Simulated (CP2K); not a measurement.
# [CH9N2Si2]− (SMILES C[SiH2][N-][SiH2]N) at GFN2-xTB

Aim: the vertical electron affinity of [CH9N2Si2]− at GFN2-xTB, from 2 runs. 

The results are computed with CP2K 2026.2.

### Step 1. Starting point

[CH9N2Si2]−: 14 atoms, total charge -1, spin state singlet. SMILES: `C[SiH2][N-][SiH2]N`. Geometry: relaxed at GFN2-xTB. This is one conformer, not always the lowest.

Bond lengths: C1–Si2 1.916 Å, Si2–N3 1.663 Å, N3–Si4 1.668 Å, Si4–N5 1.776 Å, C1–H6 1.088 Å, C1–H7 1.090 Å, C1–H8 1.088 Å, Si2–H9 1.495 Å, Si2–H10 1.506 Å, Si4–H11 1.499 Å, Si4–H12 1.495 Å, N5–H13 1.011 Å, N5–H14 1.010 Å. Some angles: C1–Si2–N3 115.9°, Si2–N3–Si4 140.6°, N3–Si4–N5 114.4°, C1–Si2–H9 104.7°, C1–Si2–H10 102.2°, N3–Si2–H9 108.5°, N3–Si2–H10 120.6°, Si2–C1–H6 110.9°, Si2–C1–H7 112.7°, Si2–C1–H8 110.5°.

### Step 2. A single-point energy at GFN2-xTB

The input, gas.inp:

```
&GLOBAL
   PROJECT_NAME gas
   RUN_TYPE ENERGY
   PRINT_LEVEL MEDIUM
&END

&FORCE_EVAL
   METHOD Quickstep
   &DFT
      CHARGE -1
      MULTIPLICITY 1
      ! Quickstep
      &QS
         METHOD XTB
         EPS_DEFAULT 1.0E-10
         &XTB
            GFN_TYPE TBLITE
            &TBLITE
               METHOD GFN2
            &END
            CHECK_ATOMIC_CHARGES F
         &END
      &END
      ! isolated system
      &POISSON
         PERIODIC NONE
         POISSON_SOLVER ANALYTIC
      &END
      &SCF
         SCF_GUESS ATOMIC
         EPS_SCF 1.0E-06
         MAX_SCF 150
         ADDED_MOS 4
         &DIAGONALIZATION
            ALGORITHM STANDARD
         &END
         &MIXING
            METHOD DIRECT_P_MIXING
            ALPHA 0.4
         &END
      &END
      &PRINT
         &MOMENTS
            PERIODIC F
            REFERENCE COM
            MAX_MOMENT 1
         &END
         &MO ON
            ENERGIES T
            OCCUPATION_NUMBERS T
            NDIGITS 6
            &EACH
               QS_SCF 0
            &END
            ADD_LAST NUMERIC
         &END
         &HIRSHFELD OFF
         &END
      &END
   &END
   &SUBSYS
      &CELL
         ABC [angstrom] 14.1 15 15.3
         PERIODIC NONE
      &END
      &COORD
         C      5.619860     9.087670     9.478000
         Si     7.439970     8.698600     9.022400
         N      7.710670     7.222330     8.305910
         Si     7.461650     6.424510     6.862040
         N      8.408560     7.059950     5.500130
         H      5.009900     9.193200     8.583640
         H      5.518610    10.004510    10.058040
         H      5.193300     8.278060    10.065600
         H      8.173320     8.735210    10.324670
         H      7.876020     9.970500     8.344670
         H      7.874320     4.995490     7.049850
         H      6.115450     6.343990     6.216320
         H      8.906610     6.353440     4.975330
         H      9.090100     7.734140     5.817900
      &END
   &END
&END
```

Launch:

```
$ OMP_NUM_THREADS=1 cp2k.psmp gas.inp > gas.out
```

Standard output:

```text
CP2K| version string:                                       CP2K version 2026.2
[...]
 GLOBAL| Method name                                                        CP2K
[...]
 GLOBAL| Run type                                                         ENERGY
[...]
                             - Atoms:                                         14
[...]
                             - Spherical basis functions:                     39
[...]
 Number of electrons:                                                         32
[...]
  *** SCF run converged in    20 steps ***
[...]
  Fermi energy:                                                 0.00431413970491
[...]
 TB_DIPOLE| Moment [Debye]          0.79181567      -0.31513088      -0.64404313
 TB_DIPOLE| Derivative [a.u.]       0.00000000       0.00000000       0.00000000
[...]
 ENERGY| Total FORCE_EVAL ( QS ) energy [hartree]            -16.273293098810175
[...]
```

Run time: 0.44 s. Hardware: 1 thread of Arm Neoverse N1, shared host; peak memory 0.14 GiB.

### Step 3. Doublet [CH9N2Si2]2− at the same level

The input, qs.inp:

```
&GLOBAL
  PROJECT qs
  RUN_TYPE ENERGY
  PRINT_LEVEL MEDIUM
&END GLOBAL

&FORCE_EVAL
  METHOD Quickstep
  &DFT
    CHARGE -2
    MULTIPLICITY 2
    UKS T
    &QS
      METHOD XTB
      EPS_DEFAULT 1.0E-10
      &XTB
        GFN_TYPE TBLITE
        &TBLITE
          METHOD GFN2
        &END TBLITE
        CHECK_ATOMIC_CHARGES F
      &END XTB
    &END QS
    &POISSON
      PERIODIC NONE
      POISSON_SOLVER ANALYTIC
    &END POISSON
    &SCF
      SCF_GUESS ATOMIC
      EPS_SCF 1.0E-06
      MAX_SCF 150
      ADDED_MOS 4
      &DIAGONALIZATION
        ALGORITHM STANDARD
      &END DIAGONALIZATION
      &MIXING
        METHOD DIRECT_P_MIXING
        ALPHA 0.4
      &END MIXING
      &SMEAR ON
        METHOD FERMI_DIRAC
        ELECTRONIC_TEMPERATURE [K] 300
      &END SMEAR
    &END SCF
    &PRINT
      &MOMENTS
        PERIODIC F
        REFERENCE COM
        MAX_MOMENT 1
      &END MOMENTS
      &MO ON
        ENERGIES T
        OCCUPATION_NUMBERS T
        NDIGITS 6
        &EACH
          QS_SCF 0
        &END EACH
        ADD_LAST NUMERIC
      &END MO
      &HIRSHFELD OFF
      &END HIRSHFELD
    &END PRINT
  &END DFT
  &SUBSYS
    # box in angstrom
    &CELL
      ABC 14.1 15 15.3
      PERIODIC NONE
    &END CELL
    &COORD
      C      5.619860     9.087670     9.478000
      Si     7.439970     8.698600     9.022400
      N      7.710670     7.222330     8.305910
      Si     7.461650     6.424510     6.862040
      N      8.408560     7.059950     5.500130
      H      5.009900     9.193200     8.583640
      H      5.518610    10.004510    10.058040
      H      5.193300     8.278060    10.065600
      H      8.173320     8.735210    10.324670
      H      7.876020     9.970500     8.344670
      H      7.874320     4.995490     7.049850
      H      6.115450     6.343990     6.216320
      H      8.906610     6.353440     4.975330
      H      9.090100     7.734140     5.817900
    &END COORD
  &END SUBSYS
&END FORCE_EVAL
```

Launch:

```
$ OMP_NUM_THREADS=1 cp2k.psmp qs.inp > qs.out
```

Standard output:

```text
CP2K| version string:                                       CP2K version 2026.2
[...]
 GLOBAL| Method name                                                        CP2K
[...]
 GLOBAL| Run type                                                         ENERGY
[...]
                             - Atoms:                                         14
[...]
                             - Spherical basis functions:                     39
[...]
 Number of electrons:                                                         17
[...]
  *** SCF run converged in    20 steps ***
[...]
  Fermi energy:                                                 0.23295150589609
[...]
 TB_DIPOLE| Moment [Debye]          0.93353754      -0.44851341      -0.84315350
 TB_DIPOLE| Derivative [a.u.]       0.00000000       0.00000000       0.00000000
[...]
 ENERGY| Total FORCE_EVAL ( QS ) energy [hartree]            -16.141265898523010
[...]
```

It took 0.5 s on 1 thread of Arm Neoverse N1, shared host; peak memory 0.14 GiB.

### Step 4. Outcome

Level: GFN2-xTB.

```
                                                quantity         value
                       singlet [CH9N2Si2]−: total energy  -16.27329 Eh
                        singlet [CH9N2Si2]−: HOMO energy      -4.11 eV
                        singlet [CH9N2Si2]−: LUMO energy       1.00 eV
                      singlet [CH9N2Si2]−: HOMO–LUMO gap       5.11 eV
                      doublet [CH9N2Si2]2−: total energy  -16.14127 Eh
doublet [CH9N2Si2]2−: HOMO energy (highest over α and β)       6.18 eV
 doublet [CH9N2Si2]2−: LUMO energy (lowest over α and β)       6.51 eV
     vertical electron affinity (to the doublet dianion)     -3.593 eV
```

In words: The dianion lies 3.59 eV (83 kcal/mol) above the anion: the electron isn't bound at this level. The HOMO (doublet [CH9N2Si2]2−) lies at positive energy, 6.18 eV: the electron is unbound at this level or held by a compact basis; values depend on the basis.
